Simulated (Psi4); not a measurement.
# revPBE/6-31G(d) (spherical functions) run of VF5 (SMILES [F][V]([F])([F])([F])[F])

What is the vertical singlet–triplet gap of VF5 at revPBE/6-31G* (spherical functions)? 

Program for the calculation: Psi4 1.11.

5 further runs of the same task are left out: 5 that didn't finish.

## (1) Starting point

VF5: 6 atoms, total charge 0, spin state singlet. SMILES: `[F][V]([F])([F])([F])[F]`. The coordinates come from a PBE0-D4/def2-TZVP relaxation.

Bond lengths: F1–V2 1.734 Å, V2–F3 1.695 Å, V2–F4 1.695 Å, V2–F5 1.734 Å, V2–F6 1.695 Å. Angles: F1–V2–F3 90.0°, F1–V2–F4 90.0°, F1–V2–F5 180.0°, F1–V2–F6 90.0°, F3–V2–F4 120.0°, F3–V2–F5 90.0°, F3–V2–F6 120.0°, F4–V2–F5 90.0°, F4–V2–F6 120.0°, F5–V2–F6 90.0°.

## (2) Energy and gradient at revPBE/6-31G(d) (spherical functions)

calc.inp reads:

```
memory 2200 mb

molecule {
  0 1
  F
  V 1 1.734246
  F 2 1.695436 1 89.99473
  F 2 1.695439 3 120.01849 1 -89.99161
  F 2 1.734242 3 89.99496 1 -179.98409
  F 2 1.695388 3 119.99027 1 90.00781
  symmetry c1
}

set reference rks
set puream true
set e_convergence 1e-09
set d_convergence 1e-08
set scf_type pk
set dft_radial_points 99
set dft_spherical_points 590

e, wfn = gradient('revpbe/6-31G*', return_wfn=True)
oeprop(wfn, 'WIBERG_LOWDIN_INDICES', 'MAYER_INDICES', 'MULLIKEN_CHARGES')
```

Started as:

```bash
$ psi4 -n 1 calc.inp calc.out
```

calc.out:

```text
[...]
  Running in c1 symmetry.
[...]
  Nuclear repulsion =  482.341104335738066
[...]
  Multiplicity = 1
[...]
  Nalpha       = 34
  Nbeta        = 34
[...]
    Number of basis functions: 104
[...]
   @RKS iter   1: -1442.92603519091153   -1.06300e+00   7.17139e-03 DIIS/ADIIS
[...]
   @RKS iter  13: -1443.09258732073999    2.95586e-12   6.51164e-10 DIIS
[...]
  @RKS Final Energy: -1443.09258732073999
   => Energetics <=
    Nuclear Repulsion Energy =            482.3411043357380663
    One-Electron Energy =               -2951.5359906835005859
    Two-Electron Energy =                1123.3591469604180020
    DFT Exchange-Correlation Energy =     -97.2568479333956901
    Empirical Dispersion Energy =           0.0000000000000000
    VV10 Nonlocal Energy =                  0.0000000000000000
    Total Energy =                      -1443.0925873207399945
[...]
 Multipole Moments:
 ------------------------------------------------------------------------------------
     Multipole            Electronic (a.u.)      Nuclear  (a.u.)        Total (a.u.)
 ------------------------------------------------------------------------------------
 L = 1.  Multiply by 2.5417464519 to convert [e a0] to [Debye]
 Dipole X            :         -0.0002301            0.0000302           -0.0002000
 Dipole Y            :          0.0001665           -0.0000307            0.0001358
 Dipole Z            :          0.0000203           -0.0000053            0.0000151
 Magnitude           :                                                    0.0002422
[...]
  -Total Gradient:
     Atom            X                  Y                   Z
    ------   -----------------  -----------------  -----------------
       1        0.000006972703    -0.000004897555     0.015059686958
       2       -0.000009381417     0.000005726786     0.000002611412
       3       -0.000005995826     0.017953247140     0.000001393027
       4       -0.015517570414    -0.008997315748     0.000000634705
       5        0.000002168330    -0.000002413024    -0.015061223952
       6        0.015468368307    -0.008920553731    -0.000003051221
[...]
  Mulliken Charges: (a.u.)
   Center  Symbol    Alpha    Beta     Spin     Total
       1     F     4.66413  4.66413  0.00000 -0.32827
       2     V    10.72425 10.72425  0.00000  1.55150
       3     F     4.64917  4.64917  0.00000 -0.29833
       4     F     4.64917  4.64917  0.00000 -0.29833
       5     F     4.66413  4.66413  0.00000 -0.32827
       6     F     4.64915  4.64915  0.00000 -0.29830
   Total alpha = 34.00000, Total beta = 34.00000, Total charge =  0.00000
  Mayer Bond Indices:
[...]
```

Run time: 37 s. Hardware: 1 thread of AMD EPYC 7R43 (Zen 3), shared host; peak memory 0.87 GiB.

## (3) The triplet: the energy at U-revPBE/6-31G(d) (spherical functions)

f5v.json reads:

```json
{
 "schema_name": "qcschema_input",
 "schema_version": 1,
 "molecule": {
  "schema_name": "qcschema_molecule",
  "schema_version": 2,
  "symbols": ["F", "V", "F", "F", "F", "F"],
  "geometry": [-1.23036289, -2.35973881, 1.91262961, -1.89e-05, 3.779e-05, 1.89e-05, 2.89398328, -1.3627193, 0.180809, -2.02389668, -0.83966201, -2.33747783, 1.23066524, 2.3590585, -1.91329101, -0.87035116, 2.20302382, 2.15729245],
  "molecular_charge": 0,
  "molecular_multiplicity": 3,
  "fix_symmetry": "c1"
 },
 "driver": "energy",
 "model": {
  "method": "revpbe",
  "basis": "6-31G*"
 },
 "keywords": {
  "reference": "uks",
  "puream": true,
  "e_convergence": 1e-09,
  "d_convergence": 1e-08,
  "scf_type": "pk",
  "dft_radial_points": 99,
  "dft_spherical_points": 590,
  "maxiter": 100,
  "scf_properties": ["LOWDIN_CHARGES", "DIPOLE", "WIBERG_LOWDIN_INDICES"]
 }
}
```

Started as:

```bash
$ psi4 --qcschema f5v.json -n 1 --memory 2200MB
```

stdout:

```text
[...]
  Running in c1 symmetry.
[...]
  Nuclear repulsion =  482.341107184706630
[...]
  Multiplicity = 3
[...]
  Nalpha       = 35
  Nbeta        = 33
[...]
    Number of basis functions: 104
[...]
   @UKS iter   1: -1442.79336394445204   -9.30325e-01   6.10865e-03 DIIS/ADIIS
[...]
   @UKS iter  42: -1442.94814630832661   -1.59162e-12   4.43426e-09 DIIS
[...]
   @S^2 Observed:                2.002544319E+00
[...]
    Orbital Energies [Eh]
    ---------------------
    Alpha Occupied:
       1A   -195.780214     2A    -24.341531     3A    -24.317839
       4A    -24.317724     5A    -24.317721     6A    -24.316664
       7A    -21.958445     8A    -18.537205     9A    -18.524065
      10A    -18.523803    11A     -2.606782    12A     -1.694001
      13A     -1.680904    14A     -1.679491    15A     -1.113696
      16A     -1.099225    17A     -1.087681    18A     -1.081317
      19A     -1.076754    20A     -0.470416    21A     -0.461607
      22A     -0.455356    23A     -0.450992    24A     -0.448954
      25A     -0.432809    26A     -0.415693    27A     -0.415128
      28A     -0.408645    29A     -0.384676    30A     -0.382820
      31A     -0.379874    32A     -0.371840    33A     -0.370063
      34A     -0.354555    35A     -0.183810
[...]
  @UKS Final Energy: -1442.94814630832661
   => Energetics <=
    Nuclear Repulsion Energy =            482.3411071847066296
    One-Electron Energy =               -2953.2858455488621985
    Two-Electron Energy =                1125.3635751028421055
    DFT Exchange-Correlation Energy =     -97.3669830470131927
    Empirical Dispersion Energy =           0.0000000000000000
    VV10 Nonlocal Energy =                  0.0000000000000000
    Total Energy =                      -1442.9481463083266135
[...]
 Multipole Moments:
 ------------------------------------------------------------------------------------
     Multipole            Electronic (a.u.)      Nuclear  (a.u.)        Total (a.u.)
 ------------------------------------------------------------------------------------
 L = 1.  Multiply by 2.5417464519 to convert [e a0] to [Debye]
 Dipole X            :          0.1180073            0.0000195            0.1180268
 Dipole Y            :         -0.0589986           -0.0000335           -0.0590320
 Dipole Z            :          0.0031342           -0.0000195            0.0031147
 Magnitude           :                                                    0.1320031
[...]
```

The result, in JSON:

```text
{
 "driver": "energy",
 "model": {
  "method": "revpbe",
  "basis": "6-31G*"
 },
 "success": true,
 "return_result": -1442.9481463083266,
 "properties": {
  "calcinfo_nbasis": 104,
  "calcinfo_nmo": 104,
  "calcinfo_nalpha": 35,
  "calcinfo_nbeta": 33,
  "calcinfo_natom": 6,
  "nuclear_repulsion_energy": 482.34110718470663,
  "return_energy": -1442.9481463083266,
  "scf_one_electron_energy": -2953.285845548862,
  "scf_two_electron_energy": 1125.363575102842,
  "scf_xc_energy": -97.36698304701319,
  "scf_dipole_moment": [0.11802678537915123, -0.059032042079166125, 0.0031147190863499707],
  "scf_total_energy": -1442.9481463083266,
  "scf_iterations": 42
 }
}
```

Wall time 88 s (1 thread of AMD EPYC 7R43 (Zen 3), shared host); peak memory 0.86 GiB.

## (4) Summary of results

Level: revPBE/6-31G* (spherical functions).

```
                                        quantity           value
                           singlet: total energy  -1443.09259 Eh
                          singlet: dipole moment          0.00 D
                            singlet: HOMO energy        -9.51 eV
                            singlet: LUMO energy        -5.68 eV
                          singlet: HOMO–LUMO gap         3.83 eV
               singlet: largest force on an atom      0.923 eV/Å
                           triplet: total energy  -1442.94815 Eh
                          triplet: dipole moment          0.34 D
     triplet: HOMO energy (highest over α and β)        -5.00 eV
                                   triplet: ⟨S²⟩           2.003
vertical energy of the triplet above the singlet        3.930 eV
```

What this shows: At this shape the triplet lies 3.93 eV (379 kJ/mol) above the singlet. The largest force (singlet) is 0.92 eV/Å: the shape isn't a stationary point for this species at this level. Mulliken charges (singlet) run from -0.33 on F1 to +1.55 on V2.
